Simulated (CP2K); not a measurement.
# GFN2-xTB run of BSbH3Cl (SMILES Cl[BH][SbH2])

Aim: the energy change on altering one bond length of BSbH3Cl at GFN2-xTB, from 2 runs. 

The results are computed with CP2K 2026.2.

1 further run of the same task is left out (set aside as unsound or not needed).

### Step 1. The system as given

BSbH3Cl has 6 atoms, charge 0, and is taken as a singlet. SMILES: `Cl[BH][SbH2]`. Geometry: a GFN2-xTB relaxation, a rough one for these elements and not checked as a minimum. This is one conformer, not always the lowest.

Bond lengths: Cl1–B2 1.665 Å, B2–Sb3 2.251 Å, B2–H4 1.169 Å, Sb3–H5 1.685 Å, Sb3–H6 1.685 Å. Angles: Cl1–B2–Sb3 118.6°, Cl1–B2–H4 119.3°, Sb3–B2–H4 122.1°, B2–Sb3–H5 91.9°, B2–Sb3–H6 92.0°, H5–Sb3–H6 88.2°.

### Step 2. Energy and forces at GFN2-xTB

qs.inp reads:

```
&GLOBAL
  PROJECT qs
  RUN_TYPE ENERGY_FORCE
  PRINT_LEVEL MEDIUM
&END GLOBAL
&FORCE_EVAL
  METHOD Quickstep
  &DFT
    ! Quickstep
    &QS
      METHOD XTB
      EPS_DEFAULT 1.0E-10
      &XTB
        GFN_TYPE TBLITE
        &TBLITE
          METHOD GFN2
        &END TBLITE
        CHECK_ATOMIC_CHARGES F
      &END XTB
    &END QS
    &POISSON
      PERIODIC NONE
      POISSON_SOLVER ANALYTIC
    &END POISSON
    &SCF
      SCF_GUESS ATOMIC
      EPS_SCF 1.0E-07
      MAX_SCF 150
      ADDED_MOS 8
      &DIAGONALIZATION
        ALGORITHM STANDARD
      &END DIAGONALIZATION
      &MIXING
        METHOD DIRECT_P_MIXING
        ALPHA 0.4
      &END MIXING
      &SMEAR ON
        METHOD FERMI_DIRAC
        ELECTRONIC_TEMPERATURE [K] 300
      &END SMEAR
    &END SCF
    ! extra output
    &PRINT
      &MOMENTS
        PERIODIC F
        REFERENCE COM
        MAX_MOMENT 1
      &END MOMENTS
      &MO ON
        ENERGIES T
        OCCUPATION_NUMBERS T
        NDIGITS 6
        &EACH
          QS_SCF 0
        &END EACH
        ADD_LAST NUMERIC
      &END MO
      &HIRSHFELD OFF
      &END HIRSHFELD
    &END PRINT
  &END DFT
  ! structure
  &SUBSYS
    ! box in angstrom
    &CELL
      ABC 12.6 13.6 12.3
      PERIODIC NONE
    &END CELL
    &COORD
      Cl     4.982360     5.913510     5.988355
      B      6.633640     5.987310     6.189885
      Sb     7.617640     8.009230     6.300105
      H      7.244860     4.993940     6.271925
      H      6.725150     8.576000     4.987915
      H      6.410100     8.606060     7.312085
    &END COORD
  &END SUBSYS
  &PRINT
    &FORCES ON
    &END FORCES
  &END PRINT
&END FORCE_EVAL
```

Started as:

```bash
$ OMP_NUM_THREADS=1 cp2k.psmp qs.inp > qs.out
```

Output:

```text
CP2K| version string:                                       CP2K version 2026.2
[...]
 GLOBAL| Method name                                                        CP2K
[...]
 GLOBAL| Run type                                                   ENERGY_FORCE
[...]
                             - Atoms:                                          6
[...]
                             - Spherical basis functions:                     25
[...]
 Number of electrons:                                                         18
[...]
  *** SCF run converged in    18 steps ***
[...]
  Fermi energy:                                                -0.31248810237900
[...]
 TB_DIPOLE| Moment [Debye]          1.61629778      -0.01715370       0.20971075
 TB_DIPOLE| Derivative [a.u.]       0.00000000       0.00000000       0.00000000
[...]
 ENERGY| Total FORCE_EVAL ( QS ) energy [hartree]             -9.515728192112409
 FORCES| Atomic forces [hartree/bohr]
 FORCES|   Atom     x               y               z               |f|
 FORCES|      1 -6.04559581E-04 -7.22665935E-06 -7.71432052E-05   6.09504377E-04
 FORCES|      2  3.32094539E-04  3.65274149E-04  1.37331152E-04   5.12417634E-04
 FORCES|      3  1.32481665E-04 -1.29370881E-05 -2.83159385E-05   1.36090235E-04
 FORCES|      4  2.57184217E-04 -4.02756182E-04 -2.42586839E-05   4.78481711E-04
 FORCES|      5  1.65615113E-08  3.15436849E-05 -1.91777153E-04   1.94354009E-04
 FORCES|      6 -1.17217402E-04  2.61020961E-05  1.84163829E-04   2.19858033E-04
 FORCES| Sum     1.21024068E-17 -2.71050543E-18 -8.70072243E-18
 FORCES| Total atomic force                                       1.51498403E-17
[...]
```

Wall time 0.92 s (1 thread of Intel Xeon 6975P-C (Granite Rapids), shared host); peak memory 0.18 GiB.

### Step 3. The distorted shape, same level

mol.inp reads:

```
&FORCE_EVAL
  METHOD Quickstep
  &DFT
    CHARGE 0
    MULTIPLICITY 1
    &QS
      METHOD XTB
      EPS_DEFAULT 1.0E-10
      &XTB
        GFN_TYPE TBLITE
        &TBLITE
          METHOD GFN2
        &END
        CHECK_ATOMIC_CHARGES F
      &END
    &END
    ! cluster boundary conditions
    &POISSON
      PERIODIC NONE
      POISSON_SOLVER ANALYTIC
    &END
    &SCF
      SCF_GUESS ATOMIC
      EPS_SCF 1.0E-07
      MAX_SCF 150
      ADDED_MOS 8
      &DIAGONALIZATION
        ALGORITHM STANDARD
      &END
      &MIXING
        METHOD DIRECT_P_MIXING
        ALPHA 0.4
      &END
      &SMEAR ON
        METHOD FERMI_DIRAC
        ELECTRONIC_TEMPERATURE [K] 300
      &END
    &END
    &PRINT
      &MOMENTS
        PERIODIC F
        REFERENCE COM
        MAX_MOMENT 1
      &END
      &MO ON
        ENERGIES T
        OCCUPATION_NUMBERS T
        NDIGITS 6
        &EACH
          QS_SCF 0
        &END
        ADD_LAST NUMERIC
      &END
      &HIRSHFELD OFF
      &END
    &END
  &END
  ! atoms, cell and kinds
  &SUBSYS
    &CELL
      ABC [angstrom] 12.6 13.8 12.8
      PERIODIC NONE
    &END
    &COORD
      Cl     4.982360     5.929356     6.467986
      B      6.633640     6.003156     6.669516
      Sb     7.617640     8.025076     6.779736
      H      7.244860     5.009786     6.751556
      H      6.412781     8.790214     5.008284
      H      6.410100     8.621906     7.791717
    &END
  &END
  &PRINT
    &FORCES ON
    &END
  &END
&END

&GLOBAL
  PROJECT mol
  RUN_TYPE ENERGY_FORCE
  PRINT_LEVEL MEDIUM
&END
```

Started as:

```bash
$ OMP_NUM_THREADS=1 cp2k.psmp mol.inp > mol.out
```

Output:

```text
CP2K| version string:                                       CP2K version 2026.2
[...]
 GLOBAL| Method name                                                        CP2K
[...]
 GLOBAL| Run type                                                   ENERGY_FORCE
[...]
                             - Atoms:                                          6
[...]
                             - Spherical basis functions:                     25
[...]
 Number of electrons:                                                         18
[...]
  *** SCF run converged in    22 steps ***
[...]
  Fermi energy:                                                -0.33054227748512
[...]
 TB_DIPOLE| Moment [Debye]          2.22114011      -0.77675695       1.58430355
 TB_DIPOLE| Derivative [a.u.]       0.00000000       0.00000000       0.00000000
[...]
 ENERGY| Total FORCE_EVAL ( QS ) energy [hartree]             -9.489363952004824
 FORCES| Atomic forces [hartree/bohr]
 FORCES|   Atom     x               y               z               |f|
 FORCES|      1  1.39717523E-03  3.33825834E-04  1.49692106E-04   1.44428045E-03
 FORCES|      2 -3.84171398E-03 -1.96164779E-03  5.43343860E-05   4.31390549E-03
 FORCES|      3 -1.28358794E-02  1.28506499E-02 -2.92301315E-02   3.44136541E-02
 FORCES|      4  7.08215095E-04 -1.27386277E-04 -5.88820546E-04   9.29787890E-04
 FORCES|      5  1.81903365E-02 -1.24694493E-02  2.71422907E-02   3.49725529E-02
 FORCES|      6 -3.61813344E-03  1.37400764E-03  2.47263483E-03   4.59268000E-03
 FORCES| Sum    -4.68375339E-17 -3.90312782E-18 -1.60461922E-17
 FORCES| Total atomic force                                       4.96635608E-17
[...]
```

Wall time 0.88 s (1 thread of Intel Xeon 6975P-C (Granite Rapids), shared host); peak memory 0.19 GiB.

### Step 4. Results

Level: GFN2-xTB.

| quantity | value |
| --- | --- |
| first shape: total energy | -9.51573 Eh |
| first shape: dipole moment (from atomic charges alone) | 1.63 D |
| first shape: HOMO energy | -9.85 eV |
| first shape: LUMO energy | -7.61 eV |
| first shape: HOMO–LUMO gap | 2.24 eV |
| first shape: largest force on an atom | 0.031 eV/Å |
| distorted shape: total energy | -9.48936 Eh |
| distorted shape: dipole moment (from atomic charges alone) | 2.84 D |
| distorted shape: HOMO energy | -9.97 eV |
| distorted shape: LUMO energy | -8.10 eV |
| distorted shape: HOMO–LUMO gap | 1.87 eV |
| distorted shape: largest force on an atom | 1.798 eV/Å |
| energy change with the Sb3–H5 bond stretched from 1.685 to 2.275 Å | 0.717 eV |

With the Sb3–H5 bond stretched from 1.685 to 2.275 Å the energy rises by 0.72 eV (69.2 kJ/mol). The dipole (first shape) comes from point charges on the atoms alone, without atomic dipoles, so it is partial. The dipole (distorted shape) comes from point charges on the atoms alone, without atomic dipoles, so it is partial.
